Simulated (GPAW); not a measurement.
# GdO (P-6m2) in GPAW: a series of runs

One crystal, GdO, is run at these levels: PBE+U; tasks: band structure.

Program: GPAW 26.7.0. These are calculated values, not measurements. Logs are shortened: lines on timing, memory, paths and dates and some standing lists are left out, and cuts for length are marked. The log counts tension as positive stress, the text compression.

## 1. Starting point

The structure is hexagonal, space group P-6m2 (No. 187). The conventional cell has a = 3.113 Å, b = 3.113 Å, c = 3.038 Å, α = 90.00°, β = 90.00°, γ = 120.00°. Around Gd (site symmetry -6m2) lie 6 O at 2.35 Å. Around O (site symmetry -6m2) lie 6 Gd at 2.35 Å.

The cell comes from a database or a generator and needn't be the stable form of this composition.

## 2. Band structure, PBE+U, collinear spin, ferromagnetic start

File run.py:

```python
from ase import Atoms
from ase.dft.bandgap import bandgap
from ase.io import write
from ase.units import GPa
from gpaw import GPAW, PW

atoms = Atoms(['Gd', 'O'],
              cell=[[3.1132995775, 0.0, 0.0],
                    [-1.5566497887, 2.6961965237, 0.0],
                    [0.0, 0.0, 3.03842614]],
              scaled_positions=[[0.0, 0.0, 0.0],
                                [0.6666666667, 0.3333333333, 0.5]],
              pbc=True)
atoms.set_initial_magnetic_moments([7.0, 0.0])

calc = GPAW(mode=PW(800),
            xc='PBE',
            kpts={'size': (6, 6, 6), 'gamma': True},
            occupations={'name': 'fermi-dirac', 'width': 0.05},
            setups={'Gd': ':f,6.0'},
            nbands=25,
            convergence={'density': 1e-05, 'energy': 1e-05},
            maxiter=150,
            txt='gpaw.txt')
atoms.calc = calc
energy = atoms.get_potential_energy()
forces = atoms.get_forces()
stress = atoms.get_stress()
calc.write('gs.gpw')
write('result.traj', atoms)
print(f'Energy: {energy:.6f} eV')
print('Forces (eV/A):')
print(forces.round(4))
print('Stress (GPa):', (stress / GPa).round(3))
print('Moments:', calc.get_magnetic_moments().round(3))
print('Fermi level:', round(calc.get_fermi_level(), 4), 'eV')
print(f'Gap: {bandgap(calc)[0]:.4f} eV, direct: {bandgap(calc, direct=True)[0]:.4f} eV')

path = atoms.cell.bandpath('GMKGALHA,LM,KH', npoints=100, eps=1e-4)
bs_calc = calc.fixed_density(kpts=path, symmetry='off', nbands=36,
                             convergence={'bands': 'CBM+6.0', 'eigenstates': 1e-6}, txt='bands.txt')
bs = bs_calc.band_structure()
bs.write('bs.json')
print(f'Gap on the path: {bandgap(bs_calc)[0]:.4f} eV')
```

Potentials or basis: GPAW PAW data sets (gpaw-data 1.2.1), pw.

On the command line:

```
$ OMP_NUM_THREADS=1 python run.py
```

gpaw.txt:

```text
__  _  _
 | _ |_)|_||  |
 |__||  | ||/\| - 26.7.0

Input parameters:
  mode=PW(ecut=800.0),
  convergence={'density': 1e-05, 'energy': 1e-05},
  kpts=MonkhorstPack(size=(6, 6, 6), gamma=True),
  maxiter=150,
  nbands=25,
  occupations=Occupations(name='fermi-dirac', width=0.05),
  setups={'Gd': ':f,6.0'},
  xc=XC(name='PBE')

Diagonalizing LCAO Hamiltonian
Converting LCAO to pw mode

            O

       Gd

Atoms  # Å, Bohr magnetons
|   | symbol |        x |        y |        z |    initial magnetic moments |
|---|--------|----------|----------|----------|-----------------------------|
| 0 |     Gd | 0.000000 | 0.000000 | 0.000000 | ( 0.0000,  0.0000,  7.0000) |
| 1 |      O | 1.556650 | 0.898732 | 1.519213 | ( 0.0000,  0.0000,  0.0000) |

Unit cell  # Å
| periodic |         x |        y |        z |  lengths |     angles |
|----------|-----------|----------|----------|----------|------------|
|      yes |  3.113300 | 0.000000 | 0.000000 | 3.113300 |  90.000000 |
|      yes | -1.556650 | 2.696197 | 0.000000 | 3.113300 |  90.000000 |
|      yes |  0.000000 | 0.000000 | 3.038426 | 3.038426 | 120.000000 |

Number of symmetries: 12
Symmetry operations  # r_c * U_cc + t_c -> r_c
|    | kind |            matrix            |
|----|------|------------------------------|
|  0 |  σ   |  1, 1, 0,  0,-1, 0,  0, 0, 1 |
|  1 |  C2  |  1, 1, 0,  0,-1, 0,  0, 0,-1 |
|  2 |  E   |  1, 0, 0,  0, 1, 0,  0, 0, 1 |
|  3 |  σ   |  1, 0, 0,  0, 1, 0,  0, 0,-1 |
|  4 |  C3  |  0, 1, 0, -1,-1, 0,  0, 0, 1 |
|  5 |  S3  |  0, 1, 0, -1,-1, 0,  0, 0,-1 |
|  6 |  σ   |  0,-1, 0, -1, 0, 0,  0, 0, 1 |
|  7 |  C2  |  0,-1, 0, -1, 0, 0,  0, 0,-1 |
|  8 |  σ   | -1, 0, 0,  1, 1, 0,  0, 0, 1 |
|  9 |  C2  | -1, 0, 0,  1, 1, 0,  0, 0,-1 |
| 10 |  C3  | -1,-1, 0,  1, 0, 0,  0, 0, 1 |
| 11 |  S3  | -1,-1, 0,  1, 0, 0,  0, 0,-1 |

BZ-sampling:
  Number of BZ points: 216
  Number of IBZ points: 28

  Monkhorst-Pack size: [6, 6, 6]
  Monkhorst-Pack shift: [0.08333333333333333, 0.08333333333333333, 0.08333333333333333]

K-points  # in reciprocal-cell coordinates
|     |                                coordinates |     weight |
|-----|--------------------------------------------|------------|
|   0 | (  0.00000000,   0.00000000,   0.00000000) | 0.00462963 |
|   1 | (  0.00000000,   0.00000000,   0.16666667) | 0.00925926 |
|   2 | (  0.00000000,   0.00000000,   0.33333333) | 0.00925926 |
|   3 | (  0.00000000,   0.00000000,   0.50000000) | 0.00462963 |
|   4 | (  0.16666667,   0.00000000,   0.00000000) | 0.02777778 |
|   5 | (  0.16666667,   0.00000000,   0.16666667) | 0.05555556 |
|   6 | (  0.16666667,   0.00000000,   0.33333333) | 0.05555556 |
|   7 | (  0.16666667,   0.00000000,   0.50000000) | 0.02777778 |
|   8 | (  0.33333333,  -0.16666667,   0.00000000) | 0.02777778 |
|   9 | (  0.33333333,  -0.16666667,   0.16666667) | 0.05555556 |
| ... |                                            |            |
|  27 | (  0.50000000,   0.50000000,   0.50000000) | 0.01388889 |

Plane wave coefficients: 1334
Cutoff: 800.0 eV

Spin-components: 2 (collinear spins)
Bands:           25
Projectors:      13
Spin-degeneracy: 1
Datatype:        complex128

Parallelization:
  kpt:    1
  domain: 1
  band:   1

Density:
  Valence electrons: 24.0
  Components: 2
  Grid points: [21 21 20]
  Charge: 0.0  # |e|

Potential:
  Grid points: [21 21 20]

species:
  Gd:
    name:    Gadolinium
    Z:       64.0
    valence: 18
    core:    46
    charge:  0.0  # [|e|]
    Hubbard: {U: 6.0,  # eV
              l: 3,
              scale: True}
    compensation charges:
      type: gauss
      rc: 0.35  # [Å]
      lmax: 2
    cutoffs:
      filter: 1.17  # [Å]
      core: 1.83  # [Å]
    projectors
    | kind |    occ | energy [eV] | rcut [Å] |
    |------|--------|-------------|----------|
    |   5s |  2.000 |     -49.740 |    1.164 |
    |   6s |  2.000 |      -4.126 |    1.164 |
    |   5p |  6.000 |     -27.264 |    1.164 |
    |   6p |  0.000 |      -1.333 |    1.164 |
    |   5d |  1.000 |      -2.532 |    1.164 |
    |   4f |  7.000 |      -8.689 |    1.164 |
    |    d |        |      24.679 |    1.164 |
    |    f |        |      18.522 |    1.164 |

    Using partial waves for Gd as LCAO basis

  O:
    name:    Oxygen
    Z:       8.0
    valence: 6
    core:    2
    charge:  0.0  # [|e|]
    compensation charges:
      type: gauss
      rc: 0.21  # [Å]
      lmax: 2
    cutoffs:
      filter: 1.17  # [Å]
      core: 0.83  # [Å]
    projectors
    | kind |    occ | energy [eV] | rcut [Å] |
    |------|--------|-------------|----------|
    |   2s |  2.000 |     -23.961 |    0.688 |
    |   2p |  4.000 |      -9.029 |    0.598 |
    |    s |        |       3.251 |    0.688 |
    |    p |        |      18.182 |    0.598 |
    |    d |        |       0.000 |    0.619 |

    Using partial waves for O as LCAO basis

Reference energy: -308742.426226  # eV

eigensolver:
  PPCG
  Converge bands: occupied
  niter=2

density mixing:
  MSR1-Mixer
  Pratt-step length: 0.05
  Maximum mixing coefficient: 0.75
  Old densities: 10
  SVD Regularization: 0.005
  Good broyden scale: 1.0
  Trust region scale: 1.0
  Backstep threshold: 4.0
  History deletion threshold: 6.0
  Fourier metric: weight=20.0, sigma=0.015

occupation numbers:
  Fermi-Dirac:
    width: 0.0500  # eV

poisson solver:
  ecut: 6400.0  # eV

xc functional:
  name: PBE with 2 nearest neighbor stencil

convergence criteria:
- Maximum integral of absolute [dens]ity change: 1e-05 electrons / valence electron
- Maximum [total energy] change in last 3 cyles: 1e-05 eV / valence electron
- Maximum integral of absolute [eigenst]ate change: 4e-08 eV^2 / valence electron
maximum number of iterations: 150

SCF iterations
|iter     | |      energy | eigst |  dens |  magmom |
|---------|-|-------------|-------|-------|---------|
|iter:   1| |  -29.905237 | +0.04 |       |  +6.9972|
|iter:   2| |  -27.568277 | -1.59 | -0.84 |  +7.0020|
|iter:   3| |  -23.839295 | -0.84 | -0.93 |  +7.1976|
|iter:   4| |  -23.368656 | -1.57 | -1.22 |  +7.3165|
|iter:   5| |  -23.340559 | -1.60 | -1.39 |  +7.4597|
|iter:   6| |  -23.322213 | -3.06 | -1.75 |  +7.4576|
|iter:   7| |  -23.323951 | -3.93 | -1.99 |  +7.4908|
|iter:   8| |  -23.323968 | -4.94 | -2.85 |  +7.5004|
|iter:   9| |  -23.323956c| -5.67 | -3.24 |  +7.5095|
|iter:  10| |  -23.323909c| -6.33 | -3.72 |  +7.5140|
|iter:  11| |  -23.323883c| -7.45c| -4.08 |  +7.5157|
|iter:  12| |  -23.323877c| -7.74c| -4.72 |  +7.5161|
|iter:  13| |  -23.323876c| -8.29c| -5.34c|  +7.5162|

Converged in 13 steps
Energy contributions relative to reference atoms: (reference = -308742.426226)

Energy contributions:
  Kinetic:          64.465315
  Coulomb:         -55.678946
  Zero:             -0.343698
  External:          0.000000
  Xc:              -31.763182
  Entropy:          -0.006731
  Spinorbit:         0.000000
  ----------------------------
  Free energy:     -23.327242
  Extrapolated:    -23.323876

dipole moment: (-8.526891, -15.166101, -16.979268)  # |e|*Ang

Total magnetic moment: (0.000000, 0.000000, 7.516173)

Local magnetic moments
|        x |        y |         z |
|----------|----------|-----------|
| 0.000000 | 0.000000 |  7.103700 |  # Gd   0
| 0.000000 | 0.000000 | -0.023815 |  # O    1

Fermi level: 15.095
Eigenvalues  # (at kpt = [0.000, 0.000, 0.000])
| band index |      eig [eV] | occ [0-1] |      eig [eV] | occ [0-1] |
|------------|---------------|-----------|---------------|-----------|
|          0 |       -30.617 |     1.000 |       -27.455 |     1.000 |
|        ... |               |           |               |           |
|          5 |         7.154 |     1.000 |         9.613 |     1.000 |
|          6 |         7.290 |     1.000 |         9.613 |     1.000 |
|          7 |         7.313 |     1.000 |        10.585 |     1.000 |
|          8 |         7.313 |     1.000 |        13.451 |     1.000 |
|          9 |         7.381 |     1.000 |        16.009 |     0.000 |
|         10 |         7.381 |     1.000 |        18.387 |     0.000 |
|         11 |         7.562 |     1.000 |        18.387 |     0.000 |
|         12 |         9.583 |     1.000 |        18.600 |     0.000 |
|         13 |         9.583 |     1.000 |        18.600 |     0.000 |
|         14 |        10.800 |     1.000 |        18.797 |     0.000 |
|         15 |        12.088 |     1.000 |        19.043 |     0.000 |
|         16 |        15.647 |     0.000 |        19.064 |     0.000 |
|         17 |        18.405 |     0.000 |        19.969 |     0.000 |
|         18 |        18.405 |     0.000 |        19.969 |     0.000 |
|         19 |        21.616 |     0.000 |        23.064 |     0.000 |
|        ... |               |           |               |           |
|         24 |        31.140 |     0.000 |        32.804 |     0.000 |

No gap
No difference between direct/indirect transitions

Forces  # eV/Ang
|       x |        y |       z |
|---------|----------|---------|
| 0.00000 | -0.00000 | 0.00000 |  # Gd   0
| 0.00000 |  0.00000 | 0.00000 |  # O    1

Stress tensor  # eV/Ang^3
|         x |         y |         z |
|-----------|-----------|-----------|
| -0.220172 |  0.000000 |  0.000000 |
|  0.000000 | -0.220172 |  0.000000 |
|  0.000000 |  0.000000 | -0.227438 |

# Writing to gs.gpw (mode='')
```

It took 1.8 min on 1 thread of Arm Neoverse V2, shared host; peak memory 0.43 GiB.

Results:

| Item | Value |
| --- | --- |
| Free energy | -23.3272 eV |
| Pressure | 35.7 GPa |
| Band gap along the path | none (metal or under the smearing width) |
| Net moment | 7.52 μB per cell |
| Site moments | Gd +7.10; O -0.02 μB |

Levels at the corners of the path, in eV from the Fermi level:
Spin up:
```tsv
point	band 12	band 13	band 14	band 15	band 16	band 17	band 18	band 19	band 20	band 21
Γ	-7.53	-5.51	-5.51	-4.30	-3.01	0.55	3.31	3.31	6.52	6.52
M	-7.51	-7.16	-5.82	-4.48	-2.47	3.35	5.19	5.27	7.31	7.47
K	-7.51	-6.74	-5.78	-5.32	0.23	1.90	2.76	3.25	7.83	11.95
Γ	-7.53	-5.51	-5.51	-4.30	-3.01	0.55	3.31	3.31	6.52	6.52
A	-7.53	-7.40	-4.95	-4.95	1.28	1.28	1.38	4.14	4.14	6.31
L	-7.54	-6.87	-6.35	-6.15	0.35	2.78	6.63	7.73	8.68	10.80
H	-7.62	-7.60	-6.14	-4.59	1.10	4.06	5.06	6.49	7.30	12.57
A	-7.53	-7.40	-4.95	-4.95	1.28	1.28	1.38	4.14	4.14	6.31
L	-7.54	-6.87	-6.35	-6.15	0.35	2.78	6.63	7.73	8.68	10.80
M	-7.51	-7.16	-5.82	-4.48	-2.47	3.35	5.19	5.27	7.31	7.47
K	-7.51	-6.74	-5.78	-5.32	0.23	1.90	2.76	3.25	7.83	11.95
H	-7.62	-7.60	-6.14	-4.59	1.10	4.06	5.06	6.49	7.30	12.57
```
Spin down:
```
point  band 4  band 5  band 6  band 7  band 8  band 9  band 10  band 11  band 12  band 13
    Γ  -19.76  -19.76   -5.48   -5.48   -4.51   -1.64     0.91     3.29     3.29     3.50
    M  -19.62  -18.12   -7.17   -6.07   -4.76   -1.20     3.12     3.26     3.35     3.64
    K  -19.56  -17.46   -6.74   -6.18   -5.45    1.49     2.25     2.65     3.24     3.72
    Γ  -19.76  -19.76   -5.48   -5.48   -4.51   -1.64     0.91     3.29     3.29     3.50
    A  -19.51  -17.04   -7.60   -5.44   -5.44    1.78     2.67     2.67     3.15     3.42
    L  -20.02  -19.77   -6.47   -6.37   -6.06    1.77     2.68     3.33     3.49     3.56
    H  -21.04  -20.37   -8.06   -5.71   -4.36    2.62     3.01     3.09     3.43     3.59
    A  -19.51  -17.04   -7.60   -5.44   -5.44    1.78     2.67     2.67     3.15     3.42
    L  -20.02  -19.77   -6.47   -6.37   -6.06    1.77     2.68     3.33     3.49     3.56
    M  -19.62  -18.12   -7.17   -6.07   -4.76   -1.20     3.12     3.26     3.35     3.64
    K  -19.56  -17.46   -6.74   -6.18   -5.45    1.49     2.25     2.65     3.24     3.72
    H  -21.04  -20.37   -8.06   -5.71   -4.36    2.62     3.01     3.09     3.43     3.59
```

Caveat: the k mesh is coarse (spacing up to 0.39 Å⁻¹), so the values aren't converged; one-centre terms of the f shell are cut off; the pressure on the cell as given is tens of GPa; spin-orbit coupling is left out, which moves the levels of the heavy elements; a cell with one magnetic atom can't hold antiferromagnetic order, which such compounds often take. The state reached can hang on the start; a lower one may exist.

## 3. Band structure, PBE+U, collinear spin, ferromagnetic start

Changes to run.py since step 2:

```diff
@@ -19,3 +19,3 @@
             occupations={'name': 'fermi-dirac', 'width': 0.05},
-            setups={'Gd': ':f,6.0'},
+            setups={'Gd': ':f,8.0'},
             nbands=25,
```

Potentials or basis: GPAW PAW data sets (gpaw-data 1.2.1), pw.

On the command line:

```
$ OMP_NUM_THREADS=1 python run.py
```

gpaw.txt:

```text
__  _  _
 | _ |_)|_||  |
 |__||  | ||/\| - 26.7.0

Input parameters:
  mode=PW(ecut=800.0),
  convergence={'density': 1e-05, 'energy': 1e-05},
  kpts=MonkhorstPack(size=(6, 6, 6), gamma=True),
  maxiter=150,
  nbands=25,
  occupations=Occupations(name='fermi-dirac', width=0.05),
  setups={'Gd': ':f,8.0'},
  xc=XC(name='PBE')

Diagonalizing LCAO Hamiltonian
Converting LCAO to pw mode

            O

       Gd

Atoms  # Å, Bohr magnetons
|   | symbol |        x |        y |        z |    initial magnetic moments |
|---|--------|----------|----------|----------|-----------------------------|
| 0 |     Gd | 0.000000 | 0.000000 | 0.000000 | ( 0.0000,  0.0000,  7.0000) |
[... 205 lines left out ...]
Eigenvalues  # (at kpt = [0.000, 0.000, 0.000])
| band index |      eig [eV] | occ [0-1] |      eig [eV] | occ [0-1] |
|------------|---------------|-----------|---------------|-----------|
|          0 |       -30.593 |     1.000 |       -27.423 |     1.000 |
|        ... |               |           |               |           |
|          5 |         6.223 |     1.000 |         9.623 |     1.000 |
|          6 |         6.391 |     1.000 |         9.623 |     1.000 |
|          7 |         6.393 |     1.000 |        10.611 |     1.000 |
|          8 |         6.393 |     1.000 |        13.461 |     1.000 |
|          9 |         6.423 |     1.000 |        16.180 |     0.000 |
|         10 |         6.423 |     1.000 |        19.053 |     0.000 |
|         11 |         6.603 |     1.000 |        19.053 |     0.000 |
|         12 |         9.557 |     1.000 |        19.614 |     0.000 |
|         13 |         9.557 |     1.000 |        19.638 |     0.000 |
|         14 |        10.745 |     1.000 |        19.638 |     0.000 |
|         15 |        12.086 |     1.000 |        20.086 |     0.000 |
|         16 |        15.626 |     0.000 |        20.151 |     0.000 |
|         17 |        18.408 |     0.000 |        20.349 |     0.000 |
|         18 |        18.408 |     0.000 |        20.349 |     0.000 |
|         19 |        21.626 |     0.000 |        23.076 |     0.000 |
|        ... |               |           |               |           |
|         24 |        31.052 |     0.000 |        32.883 |     0.000 |

No gap
No difference between direct/indirect transitions

Forces  # eV/Ang
|       x |        y |       z |
|---------|----------|---------|
| 0.00000 |  0.00000 | 0.00000 |  # Gd   0
| 0.00000 | -0.00000 | 0.00000 |  # O    1

Stress tensor  # eV/Ang^3
|         x |         y |         z |
|-----------|-----------|-----------|
| -0.224209 |  0.000000 |  0.000000 |
|  0.000000 | -0.224209 |  0.000000 |
|  0.000000 |  0.000000 | -0.232632 |

# Writing to gs.gpw (mode='')
```

stdout:

```text
Energy: -23.327678 eV
Forces (eV/A):
[[ 0.  0.  0.]
 [ 0. -0.  0.]]
Stress (GPa): [-35.922 -35.922 -37.272   0.      0.      0.   ]
Moments: [ 7.122 -0.027]
Fermi level: 15.1214 eV
Gap: 0.0000 eV, direct: 0.0000 eV
Gap on the path: 0.0000 eV
```

bands.txt:

```text
Diagonalizing LCAO Hamiltonian
Converting LCAO to pw mode
convergence criteria:
- Maximum integral of absolute [eigenst]ate change: 1e-06 eV^2 / valence electron
maximum number of iterations: 150

SCF iterations
|iter     | |      energy | eigst |  dens |  magmom |
[... 107 lines left out ...]
         [0.33333333, 0.33333333, 0.18181818],
         [0.33333333, 0.33333333, 0.22727273],
         [0.33333333, 0.33333333, 0.27272727],
         [0.33333333, 0.33333333, 0.31818182],
         [0.33333333, 0.33333333, 0.36363636],
         [0.33333333, 0.33333333, 0.40909091],
         [0.33333333, 0.33333333, 0.45454545],
         [0.33333333, 0.33333333, 0.5       ]])),
  maxiter=150,
  nbands=36,
  occupations=Occupations(name='fermi-dirac', width=0.05),
  setups={'Gd': ':f,8.0'},
  symmetry=Symmetry(point_group=False, time_reversal=False),
  xc=XC(name='PBE')
```

It took 1.8 min on 1 thread of Arm Neoverse V2, shared host; peak memory 0.43 GiB.

Results:

- Free energy: -23.3316 eV
- Pressure: 36.4 GPa
- Band gap along the path: none (metal or under the smearing width)
- Net moment: 7.53 μB per cell
- Site moments: Gd +7.12; O -0.03 μB

Levels at the corners of the path, in eV from the Fermi level:
Spin up:
```csv
point,band 12,band 13,band 14,band 15,band 16,band 17,band 18,band 19,band 20,band 21
Γ,-8.52,-5.56,-5.56,-4.38,-3.04,0.50,3.29,3.29,6.50,6.50
M,-8.50,-7.37,-5.94,-4.57,-2.50,3.33,5.16,5.25,7.28,7.45
K,-8.50,-6.86,-5.93,-5.42,0.19,1.87,2.74,3.21,7.82,11.88
Γ,-8.52,-5.56,-5.56,-4.38,-3.04,0.50,3.29,3.29,6.50,6.50
A,-8.52,-7.77,-5.07,-5.07,1.26,1.26,1.33,4.11,4.11,6.29
L,-8.53,-6.93,-6.42,-6.24,0.33,2.76,6.61,7.71,8.66,10.76
H,-8.59,-8.25,-6.16,-4.60,1.06,4.04,5.03,6.47,7.25,12.51
A,-8.52,-7.77,-5.07,-5.07,1.26,1.26,1.33,4.11,4.11,6.29
L,-8.53,-6.93,-6.42,-6.24,0.33,2.76,6.61,7.71,8.66,10.76
M,-8.50,-7.37,-5.94,-4.57,-2.50,3.33,5.16,5.25,7.28,7.45
K,-8.50,-6.86,-5.93,-5.42,0.19,1.87,2.74,3.21,7.82,11.88
H,-8.59,-8.25,-6.16,-4.60,1.06,4.04,5.03,6.47,7.25,12.51
```
Spin down:
```tsv
point	band 4	band 5	band 6	band 7	band 8	band 9	band 10	band 11	band 12	band 13
Γ	-19.76	-19.76	-5.50	-5.50	-4.51	-1.66	1.06	3.93	3.93	4.49
M	-19.63	-18.13	-7.19	-6.08	-4.77	-1.22	3.90	4.18	4.25	4.39
K	-19.57	-17.47	-6.76	-6.19	-5.45	1.55	2.48	3.21	3.64	4.67
Γ	-19.76	-19.76	-5.50	-5.50	-4.51	-1.66	1.06	3.93	3.93	4.49
A	-19.51	-17.06	-7.61	-5.44	-5.44	2.06	2.66	2.66	4.11	4.11
L	-20.02	-19.79	-6.49	-6.39	-6.07	1.78	3.03	4.33	4.46	4.55
H	-21.05	-20.39	-8.08	-5.73	-4.38	2.78	3.75	4.01	4.43	4.56
A	-19.51	-17.06	-7.61	-5.44	-5.44	2.06	2.66	2.66	4.11	4.11
L	-20.02	-19.79	-6.49	-6.39	-6.07	1.78	3.03	4.33	4.46	4.55
M	-19.63	-18.13	-7.19	-6.08	-4.77	-1.22	3.90	4.18	4.25	4.39
K	-19.57	-17.47	-6.76	-6.19	-5.45	1.55	2.48	3.21	3.64	4.67
H	-21.05	-20.39	-8.08	-5.73	-4.38	2.78	3.75	4.01	4.43	4.56
```

Caveat: the k mesh is coarse (spacing up to 0.39 Å⁻¹), so the values aren't converged; one-centre terms of the f shell are cut off; the pressure on the cell as given is tens of GPa; spin-orbit coupling is left out, which moves the levels of the heavy elements; a cell with one magnetic atom can't hold antiferromagnetic order, which such compounds often take. The state reached can hang on the start; a lower one may exist.
